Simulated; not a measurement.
# BaSr: what a guessed cell relaxes into, part 3 of 3

Aim: relax a trial structure of BaSr and see where it ends.

DFT PBE, scalar-relativistic, plane waves, PAW. The steps go on from the part before.

## Step 4: Coarse relaxation, continued

The end of the coarse run is the new start.

File input.yaml:

```yaml
crystal:
  lattice:
    - [4.359850472, 0.0, 0.0]
    - [-2.179925236, 3.7757412655, 0.0]
    - [0.0, 0.0, 28.41491452]
  atoms:
    - { symbol: Ba, position: [0.6666666667, 0.3333333333, 0.3590466274] }
    - { symbol: Sr, position: [0.3333333333, 0.6666666667, 0.239230731] }
  periodic: [true, true, false]
basis:
  ecutwfc: 420
kpoints:
  mp_grid: { grid: [6, 6, 1] }
hamiltonian:
  xc: pbe
scf:
  occupations: { method: gaussian, width: 0.1 }
  lower_state_search: "off"
output:
  forces: true
  stress: true
  eigenvalues: true
relax:
  adjacent_minimum: "off"
  f_tol: 0.04
  max_steps: 70
  cell: { stress_2d_tol: 0.16 }
```

Launch:

```sh
$ dft run input.yaml --threads 1 --pin off --max-ram 2560MiB --backend cpu --events-out ev --progress --plain --runs-dir out
```

The program printed, cut to the lines that bear on the results:

```text
[...]
relax step   3: F+E_penalty+E_count = -9493.09649403 eV  Δ(F+E_penalty+E_count) = -3.956e-6 eV  max|allowed force component| = 1.798e-2 eV/Å  Δτ_max = 0.0000 Å  P = +0.151 N/m  Ω = 505.834 Å³  fix = [c, alpha, beta]  reactions: c +0.000 N/m  stress off target by 1.51e-1 N/m on what of the [...]
SCF converged after 6 iterations
Free energy (F): -9493.096494 eV
[...]
E sigma→0 (E₀):  -9493.090119 eV
[...]
  cell:  # Å, volume = 505.8340 Å³
    - [4.368308258573543, -7.034705931481651e-35, 3.656503732527248e-129]
    - [-2.1841541292867714, 3.78306592348605, 1.6784752899420765e-129]
    - [2.5671144215628157e-128, 2.842827777226183e-128, 30.609116908686353]
  atoms:
    - { symbol: Ba, position: [0.6666666666666665, 0.3333333333333332, 0.33292443728948834] }
    - { symbol: Sr, position: [0.3333333333333332, 0.6666666666666665, 0.22246564628927346] }
```

Wall time 56 s (1 thread of Intel Xeon at 2.50GHz (Skylake/Cascade Lake), shared host); peak memory 0.55 GiB.

## Step 5: Final relaxation

The end of the coarse run is the new start.

File input.yaml:

```yaml
crystal:
  lattice:
    - [4.3683082586, 0.0, 0.0]
    - [-2.1841541293, 3.7830659235, 0.0]
    - [0.0, 0.0, 30.6091169087]
  atoms:
    - { symbol: Ba, position: [0.6666666667, 0.3333333333, 0.3329244373] }
    - { symbol: Sr, position: [0.3333333333, 0.6666666667, 0.2224656463] }
  periodic: [true, true, false]
basis:
  ecutwfc: 420
kpoints:
  mp_grid: { grid: [12, 12, 1] }
hamiltonian:
  xc: pbe
scf:
  occupations: { method: gaussian, width: 0.1 }
output:
  forces: true
  stress: true
  eigenvalues: true
  write_density: true
  write_potential: true
  elf: true
  volumetric_format: npy
relax:
  adjacent_minimum: "off"
  f_tol: 0.01
  max_steps: 80
  cell: { stress_2d_tol: 0.02 }
```

Launch:

```sh
$ dft run input.yaml --threads 1 --pin off --max-ram 2560MiB --backend cpu --events-out ev --progress --plain --runs-dir out
```

The program printed:

```text
Warning: RAYON_NUM_THREADS=1 ignored (pool sized by the plan → 1); use --threads N
[... 9 set-up lines as earlier in the session ...]
Crystal: 2 atoms, lattice volume = 505.834 Å³
Basis set: ecut = 420 eV, 9985 PW (Γ), exchange–correlation on 60×60×432 points (8 copies of the dense FFT grid, shifted against one another)
Bands: 14, of which v1, the nominal top of the filled ones, is band 10 counted from 1 (9 counted from 0)
[... 1 set-up line as earlier in the session ...]
Space group: P3m1 (ITA 156), of the structure as read, at distance tolerance 8.0e-5 Å
k-points: 19 of 144 (time reversal used)
[... 8 set-up lines as earlier in the session ...]
SCF iter   1: F=—  HF=-9493.092751 eV  |F-HF|=—  |Δ(HF+E_count)|=         —  Δρ=9.60e-4  dr2=3.32e-2  ethr=1.77e-3  ⟨swp⟩=16.4  Hψ=3250  notcnv=0
preconditioner: auto → LDOS  [metal: Δε(μ)=0.030 eV  Ē_g=1.768 eV  σ=0.100 eV  W_gap=0.16  n_scr=14 (ndim 8)  ℏωp=3.3 eV  f_vac=0.682  D(μ)=3.22/eV (n_scr^D=10)  β→1.0]
SCF iter   2: F=—  HF=-9493.096545 eV  |F-HF|=—  |Δ(HF+E_count)|=   3.79e-3  Δρ=3.70e-4  dr2=6.64e-3  ethr=1.66e-4  ⟨swp⟩=2.3  Hψ=528  notcnv=0
SCF iter   3: F=—  HF=-9493.096700 eV  |F-HF|=—  |Δ(HF+E_count)|=   1.55e-4  Δρ=1.81e-4  dr2=2.74e-3  ethr=3.32e-5  ⟨swp⟩=2.5  Hψ=395  notcnv=0
SCF iter   4: F=—  HF=-9493.096678 eV  |F-HF|=—  |Δ(HF+E_count)|=   2.15e-5  Δρ=7.06e-5  dr2=6.45e-5  ethr=1.37e-5  ⟨swp⟩=1.1  Hψ=268  notcnv=0
SCF iter   5: F=—  HF=-9493.096835 eV  |F-HF|=—  |Δ(HF+E_count)|=   1.57e-4  Δρ=1.79e-5  dr2=6.29e-6  ethr=3.23e-7  ⟨swp⟩=2.7  Hψ=515  notcnv=0
SCF iter   6: F=—  HF=-9493.096838 eV  |F-HF|=—  |Δ(HF+E_count)|=   2.47e-6  Δρ=7.33e-6  dr2=1.86e-6  ethr=3.15e-8  ⟨swp⟩=3.2  Hψ=477  notcnv=0
SCF iter   7: F=—  HF=-9493.096838 eV  |F-HF|=—  |Δ(HF+E_count)|=   1.79e-7  Δρ=3.07e-6  dr2=2.60e-7  ethr=9.32e-9  ⟨swp⟩=2.3  Hψ=394  notcnv=0
SCF iter   8: F=-9493.096838 eV  HF=-9493.096838 eV  |F-HF|=6.26e-9  |Δ(HF+E_count)|=   5.78e-8  Δρ=1.15e-6  dr2=2.32e-8  ethr=5.00e-10  ⟨swp⟩=20.6  Hψ=3249  notcnv=0
SCF 1 converged in 8 iterations: F = -9493.096838 eV  dr2 = 2.32e-8
relax step   1: F+E_penalty+E_count = -9493.09683802 eV  Δ(F+E_penalty+E_count) = +0.000e0 eV  max|allowed force component| = 1.578e-3 eV/Å  Δτ_max = 0.0000 Å  P = +0.202 N/m  Ω = 505.834 Å³  fix = [c, alpha, beta]  reactions: c +0.000 N/m  (8 SCF iters, dr2 threshold 1.00e-7 eV, accepted)
Crystal: 2 atoms, lattice volume = 507.745 Å³
Basis set: ecut = 420 eV, 10057 PW (Γ), exchange–correlation on 60×60×432 points (8 copies of the dense FFT grid, shifted against one another)
[... 2 set-up lines as earlier in the session ...]
iter 1 solved again at ethr=6.87e-7 eV; its pass at ethr=3.10e-3 eV (dr2=1.37e-4 eV) is discarded
SCF iter   1: F=—  HF=-9493.097413 eV  |F-HF|=—  |Δ(HF+E_count)|=         —  Δρ=4.12e-5  dr2=1.27e-4  ethr=6.87e-7  ⟨swp⟩=3.0  Hψ=2777  notcnv=0
preconditioner: auto → LDOS  [metal: Δε(μ)=0.073 eV  Ē_g=1.769 eV  σ=0.100 eV  W_gap=0.36  n_scr=14 (ndim 8)  ℏωp=3.3 eV  f_vac=0.687  D(μ)=3.26/eV (n_scr^D=10)  β→1.0]
SCF iter   2: F=—  HF=-9493.097400 eV  |F-HF|=—  |Δ(HF+E_count)|=   1.31e-5  Δρ=1.43e-5  dr2=2.06e-5  ethr=6.33e-7  ⟨swp⟩=1.3  Hψ=274  notcnv=0
SCF iter   3: F=—  HF=-9493.097546 eV  |F-HF|=—  |Δ(HF+E_count)|=   1.46e-4  Δρ=5.08e-6  dr2=1.71e-6  ethr=1.03e-7  ⟨swp⟩=1.2  Hψ=271  notcnv=0
SCF iter   4: F=—  HF=-9493.097546 eV  |F-HF|=—  |Δ(HF+E_count)|=   2.83e-7  Δρ=1.67e-6  dr2=5.90e-8  ethr=8.56e-9  ⟨swp⟩=2.1  Hψ=305  notcnv=0
SCF iter   5: F=-9493.097546 eV  HF=-9493.097546 eV  |F-HF|=4.59e-9  |Δ(HF+E_count)|=   6.82e-8  Δρ=6.80e-7  dr2=6.93e-9  ethr=2.86e-10  ⟨swp⟩=16.6  Hψ=2839  notcnv=0
SCF 2 converged in 5 iterations: F = -9493.097546 eV  dr2 = 6.93e-9
relax step   2: F+E_penalty+E_count = -9493.09754644 eV  Δ(F+E_penalty+E_count) = -7.084e-4 eV  max|allowed force component| = 1.771e-3 eV/Å  Δτ_max = 0.0011 Å  P = +0.165 N/m  Ω = 507.745 Å³  energy of the carried Pulay correction = -4.016e-6 eV  fix = [c, alpha, beta]  reactions: c +0.000 N/m  (5 SCF iters, dr2 threshold 5.72e-8 eV, accepted)
Crystal: 2 atoms, lattice volume = 516.252 Å³
Basis set: ecut = 420 eV, 10165 PW (Γ), exchange–correlation on 60×60×432 points (8 copies of the dense FFT grid, shifted against one another)
iter 1 solved again at ethr=1.26e-5 eV; its pass at ethr=3.10e-3 eV (dr2=2.52e-3 eV) is discarded
SCF iter   1: F=—  HF=-9493.099013 eV  |F-HF|=—  |Δ(HF+E_count)|=         —  Δρ=1.75e-4  dr2=2.41e-3  ethr=1.26e-5  ⟨swp⟩=3.4  Hψ=2863  notcnv=0
preconditioner: auto → LDOS  [metal: Δε(μ)=0.088 eV  Ē_g=1.765 eV  σ=0.100 eV  W_gap=0.42  n_scr=14 (ndim 8)  ℏωp=3.3 eV  f_vac=0.687  D(μ)=3.11/eV (n_scr^D=10)  β→1.0]
SCF iter   2: F=—  HF=-9493.098824 eV  |F-HF|=—  |Δ(HF+E_count)|=   1.89e-4  Δρ=6.55e-5  dr2=4.98e-4  ethr=1.21e-5  ⟨swp⟩=1.4  Hψ=276  notcnv=0
SCF iter   3: F=—  HF=-9493.098830 eV  |F-HF|=—  |Δ(HF+E_count)|=   6.46e-6  Δρ=2.22e-5  dr2=3.99e-5  ethr=2.49e-6  ⟨swp⟩=1.4  Hψ=275  notcnv=0
SCF iter   4: F=—  HF=-9493.098838 eV  |F-HF|=—  |Δ(HF+E_count)|=   7.49e-6  Δρ=7.54e-6  dr2=1.10e-6  ethr=2.00e-7  ⟨swp⟩=1.8  Hψ=328  notcnv=0
SCF iter   5: F=—  HF=-9493.098979 eV  |F-HF|=—  |Δ(HF+E_count)|=   1.41e-4  Δρ=2.37e-6  dr2=8.58e-8  ethr=5.51e-9  ⟨swp⟩=3.1  Hψ=506  notcnv=0
SCF iter   6: F=-9493.098979 eV  HF=-9493.098979 eV  |F-HF|=8.40e-9  |Δ(HF+E_count)|=   5.99e-8  Δρ=1.03e-6  dr2=2.53e-8  ethr=1.90e-10  ⟨swp⟩=18.2  Hψ=2890  notcnv=0
SCF 3 converged in 6 iterations: F = -9493.098979 eV  dr2 = 2.53e-8
relax step   3: F+E_penalty+E_count = -9493.09897864 eV  Δ(F+E_penalty+E_count) = -1.432e-3 eV  max|allowed force component| = 9.804e-4 eV/Å  Δτ_max = 0.0039 Å  P = +0.005 N/m  Ω = 516.252 Å³  energy of the carried Pulay correction = -2.171e-5 eV  fix = [c, alpha, beta]  reactions: c +0.000 N/m  (6 SCF iters, dr2 threshold 3.81e-8 eV, accepted)
[... 1 set-up line as earlier in the session ...]
iter 1 solved again at ethr=8.26e-6 eV; its pass at ethr=3.10e-3 eV (dr2=1.65e-3 eV) is discarded
SCF iter   1: F=—  HF=-9493.098854 eV  |F-HF|=—  |Δ(HF+E_count)|=         —  Δρ=7.45e-6  dr2=1.40e-7  ethr=8.26e-6  ⟨swp⟩=4.5  Hψ=4202  notcnv=0
eigensolver tolerance schedule: the retry pair's looser diagonalisation over-reported the residual by 11808.70 of it (diagonalisation noise at an unbounded share of the residual, at the tolerance the schedule requests for it); recorded, not acted on — ethr = c·dr2/N_el stays at c = 1.0e-1
preconditioner: auto → LDOS  [metal: Δε(μ)=0.089 eV  Ē_g=1.767 eV  σ=0.100 eV  W_gap=0.42  n_scr=14 (ndim 8)  ℏωp=3.3 eV  f_vac=0.686  D(μ)=3.07/eV (n_scr^D=10)  β→1.0]
SCF iter   2: F=—  HF=-9493.099001 eV  |F-HF|=—  |Δ(HF+E_count)|=   1.47e-4  Δρ=8.06e-6  dr2=4.93e-7  ethr=6.99e-10  ⟨swp⟩=6.1  Hψ=1086  notcnv=0
SCF iter   3: F=—  HF=-9493.099001 eV  |F-HF|=—  |Δ(HF+E_count)|=   8.29e-8  Δρ=3.81e-6  dr2=4.43e-8  ethr=6.99e-10  ⟨swp⟩=2.1  Hψ=389  notcnv=0
SCF iter   4: F=—  HF=-9493.099001 eV  |F-HF|=—  |Δ(HF+E_count)|=   6.36e-8  Δρ=2.02e-6  dr2=2.64e-8  ethr=2.21e-10  ⟨swp⟩=1.2  Hψ=272  notcnv=0
SCF iter   5: F=—  HF=-9493.099001 eV  |F-HF|=—  |Δ(HF+E_count)|=   5.05e-8  Δρ=1.79e-7  dr2=1.08e-9  ethr=1.32e-10  ⟨swp⟩=2.2  Hψ=430  notcnv=0
SCF iter   6: F=—  HF=-9493.099001 eV  |F-HF|=—  |Δ(HF+E_count)|=   3.47e-9  Δρ=7.95e-8  dr2=1.07e-10  ethr=5.39e-12  ⟨swp⟩=2.8  Hψ=459  notcnv=0
SCF iter   7: F=—  HF=-9493.099001 eV  |F-HF|=—  |Δ(HF+E_count)|=  2.60e-10  Δρ=1.36e-7  dr2=9.05e-11  ethr=1.00e-12  ⟨swp⟩=2.5  Hψ=476  notcnv=0
SCF iter   8: F=—  HF=-9493.099001 eV  |F-HF|=—  |Δ(HF+E_count)|=  3.73e-10  Δρ=4.82e-8  dr2=1.29e-11  ethr=1.00e-12  ⟨swp⟩=1.4  Hψ=296  notcnv=0
SCF iter   9: F=-9493.099001 eV  HF=-9493.099001 eV  |F-HF|=9.09e-12  |Δ(HF+E_count)|=  4.91e-11  Δρ=1.54e-8  dr2=1.09e-12  ethr=1.00e-12  ⟨swp⟩=11.2  Hψ=2204  notcnv=0
SCF 4 converged in 9 iterations: F = -9493.099001 eV  dr2 = 1.09e-12
relax step   4: F+E_penalty+E_count = -9493.09900124 eV  Δ(F+E_penalty+E_count) = -2.260e-5 eV  max|allowed force component| = 9.399e-4 eV/Å  Δτ_max = 0.0000 Å  P = +0.005 N/m  Ω = 516.252 Å³  fix = [c, alpha, beta]  reactions: c +0.000 N/m  stress off target by 5.22e-3 N/m on what of the cell is left free  SCF on the basis re-selected at this cell (its energy is not comparable with the rows above)  (9 SCF iters)
basis re-selected at this cell: Δ(F+E_penalty+E_count) = -2.260e-5 eV, ΔP = +0.000 N/m vs the last step (what re-selecting the basis moved, of the pressure what is left beyond the Pulay correction that the steps carried, after the strain that the cell walked since its last selection, with what the two solves' SCF thresholds leave and, on support functions, any second-order correction that the steps lacked; it is no measure of the basis error at this ecutwfc). This SCF's stress stands 5.22e-3 N/m from its target on what of the cell is left free (relax.cell.stress_2d_tol is 2.00e-2 N/m) and its largest allowed force component is 9.40e-4 eV/Å (relax.f_tol is 1.00e-2 eV/Å): within both
SCF converged after 9 iterations
Free energy (F): -9493.099001 eV
Harris-Foulkes:  -9493.099001 eV  (|F-HF|=9.09e-12)
Internal energy: -9493.083627 eV  (E = F + TS)
E sigma→0 (E₀):  -9493.091314 eV
Entropy (-TS):   -0.015374 eV (-7.687 meV/atom)
Fermi energy:    -2.361507 eV
--- Per-component energies (eV) ---
  E_band       = -383.636544
  E_kinetic    = 406.764262
  E_local      = -13168.774998  (includes V_loc(G=0)·N_el)
  E_nonlocal   = 260.238353
  E_hartree    = 6243.142952
  E_xc         = -336.844143
  E_vxc        = -291.627065  (∫ρ·V_xc dr)
  E_paw        = -7920.587797  (= ΣΔE_a)
  E_vpaw       = -76.522994  (= ΣTr[D̂ρ^β])
  E_aug_tail   = -0.000003  (compensation charges beyond the density's cutoff)
  E_ewald      = 5022.977747
  E_smearing   = -0.015374  (= −TS)
  E_closure    = -0.000000  (closes the sum)
  Σ components = -9493.099001   (vs F -9493.099001, Δ=0.00e0)
--- Forces (eV/Å), atoms counted from 1 ---
  atom   1  Ba     0.00000000     0.00000000     0.00094008
  atom   2  Sr     0.00000000    -0.00000000    -0.00093979
  max |Σ_I F_I| component: 2.87e-7 eV/Å
--- 2D stress c σ (N/m, compression-positive) ---
        0.005225      -0.000000       0.000000
        0.000000       0.005225       0.000000
        0.000000       0.000000       0.000000
  P = ½ c Tr σ = 0.0052 N/m
--- Band table (eV; the first three rows and the last of 19) ---
  k-point 0: bands = ["-39.3995", "-31.5092", "-21.4428", "-21.2868", "-21.2868", "-16.7851", "-16.4582", "-16.4582", "-5.3007", "-4.0933", "-2.1197", "-1.9988 (-1.9989°)", "-0.8737", "-0.6882"]
  k-point 1: bands = ["-39.3991", "-31.5072", "-21.4419", "-21.2938", "-21.2885", "-16.7812", "-16.4857", "-16.4645", "-5.2042", "-3.9874", "-2.0975", "-1.9736", "-0.9435", "-0.7990"]
  k-point 2: bands = ["-39.3981", "-31.5016", "-21.4393", "-21.3130", "-21.2931", "-16.7706", "-16.5596", "-16.4814", "-4.9269", "-3.6917", "-2.0721", "-1.9126", "-1.2588", "-0.8318"]
  k-point 18: bands = ["-39.3931", "-31.4746", "-21.4270", "-21.3599", "-21.3588", "-16.7321", "-16.7295", "-16.7194", "-2.4877", "-2.3468", "-2.3160", "-1.6135", "-1.5943", "-1.4800"]
  ° read free of the cell's end (the report's vacuum.weakly_bound_levels)
--- Relaxed structure (3 steps of the walk, 3 accepted, 1 SCFs on fresh bases) ---
  F+E_penalty+E_count = -9493.09900124 eV   max|allowed force component| = 9.399e-4 eV/Å   (the final SCF, on the basis selected at the relaxed cell)
  cell:  # Å, volume = 516.2516 Å³
    - [4.413061785248501, -1.126280308646447e-33, -1.5981932277055378e-128]
    - [-2.2065308926242504, 3.821823614495508, -9.116337557551115e-129]
    - [-1.119867931785279e-127, -1.3841668884819037e-127, 30.6091169087]
  atoms:
    - { symbol: Ba, position: [0.6666666666666666, 0.3333333333333333, 0.3327624376008624] }
    - { symbol: Sr, position: [0.33333333333333326, 0.6666666666666666, 0.22262764599913756] }
```

Run time: 3 min. Hardware: 1 thread of Intel Xeon at 2.50GHz (Skylake/Cascade Lake), shared host; peak memory 0.64 GiB.

Step by step:

| step | energy from step 1 (eV/cell) | largest force component (eV/Å) | area (Å²) |
| --- | --- | --- | --- |
| 1 | 0.0000 | 0.0016 | 16.526 |
| 2 | -0.0007 | 0.0018 | 16.588 |
| 3 | -0.0021 | 0.0010 | 16.866 |
| 4 | -0.0022 | 0.0009 | 16.866 |

Step 1 is the start. The plane-wave basis is chosen anew at step 4, where the geometry repeats and the energy can jump.

|  | before | after |
| --- | --- | --- |
| a (Å) | 4.368 | 4.413 |
| b (Å) | 4.368 | 4.413 |
| γ (°) | 120.0 | 120.0 |
| area (Å²/atom) | 8.26 | 8.43 |
| thickness between outermost nuclei (Å) | 3.38 | 3.37 |
| shortest distance (Å) | 4.218 | 4.226 |
| layer group | p3m1 (No. 69) | p3m1 (No. 69) |

Density in a lattice plane of the grid's cell (edges 4.41 and 30.61 Å, at 0.333 of the third edge), which holds Ba.

Values in e/Å³, 12 rows by 6 columns:
```
0.00 0.00 0.00 0.00 0.00 0.00
0.00 0.00 0.00 0.00 0.00 0.00
0.00 0.00 0.00 0.00 0.00 0.00
0.00 0.00 0.00 0.00 0.00 0.00
0.00 0.00 0.00 0.00 0.00 0.00
0.00 0.00 0.00 0.00 0.00 0.00
0.00 0.01 0.00 0.00 0.00 0.00
0.13 0.05 0.14 1.27 0.31 1.30
0.05 0.07 0.05 0.04 0.04 0.04
0.01 0.02 0.01 0.01 0.01 0.01
0.00 0.00 0.00 0.00 0.00 0.00
0.00 0.00 0.00 0.00 0.00 0.00
```
Columns run along the first of these edges and rows up along the second, over one cell in 6 and 12 even steps from the bottom left corner. Atoms in the plane (fractional): Ba at (0.67, 0.33).

ELF in the same plane.

Ten even steps from '0' (0.00) to '9' (0.87):
```
000000
000000
000000
000000
000000
000000
000000
000000
000000
000000
000000
131000
222969
141696
111454
010585
222333
000000
000000
000000
```
Columns run along the first of these edges and rows up along the second, over one cell in 6 and 20 even steps from the bottom left corner. Atoms in the plane (fractional): Ba at (0.67, 0.33).

Both are smooth fields of the valence electrons: close to the nuclei they are not physical.

Maxima of ELF outside the ion cores: 0.73 between the atoms, 2.5 Å from Sr.

## Step 6: What came out

This closing draws on all 3 parts. Changes of volume or cell count from the first structure of part 1.

| quantity | value |
| --- | --- |
| symmetry at the end (tolerance 0.05 Å) | layer group p3m1 (No. 69) |
| relaxed cell | a = 4.413 Å, b = 4.413 Å, γ = 120.0° |
| area | 8.43 Å²/atom |
| thickness between outermost nuclei | 3.37 Å |
| energy over the elements | +0.33 eV/atom |
| gap on the mesh | none (metal) |

In words: The layer group p3m1 (No. 69) is kept, and the area per atom shrinks by 53.6 % from the first guess. With a positive formation energy it can't be a ground state. No finished test with a distortion of lower symmetry is shown, so the end may be a saddle point.
